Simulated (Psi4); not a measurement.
**SnNH2F (SMILES [NH2][Sn][F]): M06-L/def2-SVP (core potential)**

What is the energy change on altering one bond length of SnNH2F at M06-L/def2-SVP (core potential)? 

The calculation is run with Psi4 1.11.

4 further runs of the same task are left out: 4 that didn't finish.

## (1) Starting point

The species is SnNH2F (5 atoms), meant as a singlet with charge 0. SMILES: `[NH2][Sn][F]`. Geometry: relaxed at PBE0-D4/def2-TZVP. This is one conformer, not always the lowest.

Bond lengths: N1–Sn2 2.003 Å, Sn2–F3 1.951 Å, N1–H4 1.008 Å, N1–H5 1.010 Å. Angles: N1–Sn2–F3 92.0°, Sn2–N1–H4 126.2°, Sn2–N1–H5 121.8°, H4–N1–H5 112.0°.

## (2) The energy at M06-L/def2-SVP (core potential)

Contents of job.json:

```json
{
  "schema_name": "qcschema_input",
  "schema_version": 1,
  "molecule": {
    "schema_name": "qcschema_molecule",
    "schema_version": 2,
    "symbols": ["N", "Sn", "F", "H", "H"],
    "geometry": [-0.57239804, 0.93635929, -0.74322928, 0.64042818, -0.10147829, 2.68945822, 1.82717619, -3.35596462, 1.42542042, -1.41124747, 2.58760198, -1.18882671, -0.38966153, -0.20579117, -2.26124628],
    "molecular_charge": 0,
    "molecular_multiplicity": 1,
    "fix_symmetry": "c1"
  },
  "driver": "energy",
  "model": {
    "method": "m06-l",
    "basis": "def2-SVP"
  },
  "keywords": {
    "reference": "rks",
    "puream": true,
    "e_convergence": 1e-09,
    "d_convergence": 1e-08,
    "scf_type": "pk",
    "dft_radial_points": 99,
    "dft_spherical_points": 590,
    "scf_properties": ["LOWDIN_CHARGES", "MULLIKEN_CHARGES", "WIBERG_LOWDIN_INDICES"]
  }
}
```

On the command line:

```sh
$ psi4 --qcschema job.json -n 1 --memory 1600MB
```

stdout (excerpt; [...] marks lines left out):

```text
[...]
    !!!  WARNING: ECP capability is in beta. Please check occupations closely.  !!!
[...]
  Running in c1 symmetry.
[...]
  Nuclear repulsion =  125.308125082979871
[...]
  Multiplicity = 1
[...]
  Nalpha       = 20
  Nbeta        = 20
[...]
    Number of basis functions: 64
[...]
   @RKS iter   1:  -369.71501781531811   -1.26964e+00   1.58101e-02 ADIIS/DIIS
[...]
   @RKS iter  13:  -370.16728985849659   -9.66338e-13   8.05561e-09 DIIS
[...]
    Orbital Energies [Eh]
    ---------------------
    Doubly Occupied:
       1A    -24.412819     2A    -14.159072     3A     -5.013888
       4A     -3.371377     5A     -3.366234     6A     -3.361131
       7A     -1.056483     8A     -0.973411     9A     -0.971051
      10A     -0.967103    11A     -0.963677    12A     -0.951075
      13A     -0.779762    14A     -0.442265    15A     -0.435788
      16A     -0.333605    17A     -0.303924    18A     -0.296603
      19A     -0.236067    20A     -0.228016
[...]
  @RKS Final Energy:  -370.16728985849659
   => Energetics <=
    Nuclear Repulsion Energy =            125.3081250829798705
    One-Electron Energy =                -842.2266484041854255
    Two-Electron Energy =                 383.1732651430842793
    DFT Exchange-Correlation Energy =     -36.4220316803752837
    Empirical Dispersion Energy =           0.0000000000000000
    VV10 Nonlocal Energy =                  0.0000000000000000
    Total Energy =                       -370.1672898584965878
[...]
 Multipole Moments:
 ------------------------------------------------------------------------------------
     Multipole            Electronic (a.u.)      Nuclear  (a.u.)        Total (a.u.)
 ------------------------------------------------------------------------------------
 L = 1.  Multiply by 2.5417464519 to convert [e a0] to [Debye]
 Dipole X            :          1.0794023           -1.5252481           -0.4458457
 Dipole Y            :          8.9154072           -7.9012869            1.0141203
 Dipole Z            :         23.3696755          -23.3249492            0.0447263
 Magnitude           :                                                    1.1087014
[...]
  Mulliken Charges: (a.u.)
   Center  Symbol    Alpha    Beta     Spin     Total
       1     N     3.76544  3.76544  0.00000 -0.53089
       2    SN    10.62918 10.62918  0.00000  0.74165
       3     F     4.75007  4.75007  0.00000 -0.50013
       4     H     0.42939  0.42939  0.00000  0.14122
       5     H     0.42592  0.42592  0.00000  0.14815
   Total alpha = 20.00000, Total beta = 20.00000, Total charge =  0.00000
  Lowdin Charges: (a.u.)
   Center  Symbol    Alpha    Beta     Spin     Total
       1     N     3.63546  3.63546  0.00000 -0.27091
[...]
```

The result, in JSON:

```text
{
 "driver": "energy",
 "model": {
  "method": "m06-l",
  "basis": "def2-SVP"
 },
 "success": true,
 "return_result": -370.1672898584966,
 "properties": {
  "calcinfo_nbasis": 64,
  "calcinfo_nmo": 64,
  "calcinfo_nalpha": 20,
  "calcinfo_nbeta": 20,
  "calcinfo_natom": 5,
  "nuclear_repulsion_energy": 125.30812508297987,
  "return_energy": -370.1672898584966,
  "scf_one_electron_energy": -842.2266484041854,
  "scf_two_electron_energy": 383.1732651430843,
  "scf_xc_energy": -36.422031680375284,
  "scf_dipole_moment": [-0.44584572089588326, 1.014120323252512, 0.04472628993115535],
  "scf_total_energy": -370.1672898584966,
  "scf_iterations": 13
 }
}
```

Run time: 29 s. Hardware: 1 thread of Intel Xeon Platinum 8259CL at 2.50GHz (Skylake/Cascade Lake), shared host; peak memory 0.8 GiB.

## (3) The distorted shape at the same level

Contents of job.in:

```
memory 1.6 GB

molecule {
  0 1
  N      0.052220    -0.203541    -0.204660
  Sn     0.694020    -0.752741     1.611840
  F      1.322020    -2.474941     0.942940
  H     -0.746800     1.369300    -0.629100
  H      0.148920    -0.807941    -1.007960
  units angstrom
  symmetry c1
  no_reorient
  no_com
}

set reference rks
set puream true
set e_convergence 1e-09
set d_convergence 1e-08
set scf_type pk
set dft_radial_points 99
set dft_spherical_points 590

E, wfn = energy('m06-l/def2-SVP', return_wfn=True)
oeprop(wfn, 'LOWDIN_CHARGES', 'DIPOLE', 'WIBERG_LOWDIN_INDICES', title='M06-L')
print_variables()
```

On the command line:

```sh
$ psi4 -n 1 job.in job.out
```

job.out (excerpt; [...] marks lines left out):

```text
[...]
    !!!  WARNING: ECP capability is in beta. Please check occupations closely.  !!!
[...]
  Running in c1 symmetry.
[...]
  Nuclear repulsion =  122.509551932472405
[...]
  Multiplicity = 1
[...]
  Nalpha       = 20
  Nbeta        = 20
[...]
    Number of basis functions: 64
[...]
   @RKS iter   1:  -369.36451855758338   -1.12938e+00   1.74837e-02 ADIIS/DIIS
[...]
   @RKS iter  15:  -370.02652470340178   -2.16005e-12   4.14657e-09 DIIS
[...]
    Orbital Energies [Eh]
    ---------------------
    Doubly Occupied:
       1A    -24.420844     2A    -14.196178     3A     -5.020209
       4A     -3.376846     5A     -3.372346     6A     -3.368564
       7A     -1.063762     8A     -0.979645     9A     -0.976414
      10A     -0.973662    11A     -0.970780    12A     -0.957472
      13A     -0.742160    14A     -0.440436    15A     -0.367103
      16A     -0.318740    17A     -0.310545    18A     -0.297071
      19A     -0.242640    20A     -0.224661
[...]
  @RKS Final Energy:  -370.02652470340178
   => Energetics <=
    Nuclear Repulsion Energy =            122.5095519324724052
    One-Electron Energy =                -836.4746543202397788
    Two-Electron Energy =                 380.1670013490466999
    DFT Exchange-Correlation Energy =     -36.2284236646810669
    Empirical Dispersion Energy =           0.0000000000000000
    VV10 Nonlocal Energy =                  0.0000000000000000
    Total Energy =                       -370.0265247034017762
[...]
 Multipole Moments:
 ------------------------------------------------------------------------------------
     Multipole            Electronic (a.u.)      Nuclear  (a.u.)        Total (a.u.)
 ------------------------------------------------------------------------------------
 L = 1.  Multiply by 2.5417464519 to convert [e a0] to [Debye]
 Dipole X            :        -51.2605596           50.8984126           -0.3621470
 Dipole Y            :         75.9231018          -75.0187238            0.9043780
 Dipole Z            :        -77.0439037           77.2468262            0.2029224
 Magnitude           :                                                    0.9951018
[...]
```

Wall time 25 s (1 thread of Intel Xeon Platinum 8259CL at 2.50GHz (Skylake/Cascade Lake), shared host); peak memory 0.79 GiB.

## (4) What came out

Level: M06-L/def2-SVP (core potential).

| quantity | value |
| --- | --- |
| first shape: total energy | -370.16729 Eh |
| first shape: dipole moment | 2.82 D |
| first shape: HOMO energy | -6.20 eV |
| first shape: LUMO energy | -2.07 eV |
| first shape: HOMO–LUMO gap | 4.13 eV |
| distorted shape: total energy | -370.02652 Eh |
| distorted shape: dipole moment | 2.53 D |
| distorted shape: HOMO energy | -6.11 eV |
| distorted shape: LUMO energy | -3.56 eV |
| distorted shape: HOMO–LUMO gap | 2.55 eV |
| energy change with the N1–H4 bond stretched from 1.008 to 1.815 Å | 3.830 eV |

One bond (distorted shape) is far stretched, which a spin-restricted single reference describes badly; a broken-symmetry solution may lie lower. With the N1–H4 bond stretched from 1.008 to 1.815 Å the energy rises by 3.83 eV (370 kJ/mol). The first shape isn't relaxed at this level, so the change isn't measured from a minimum. A restricted reference can't describe the breaking bond well at this length. Mulliken charges (first shape) run from -0.53 on N1 to +0.74 on Sn2.
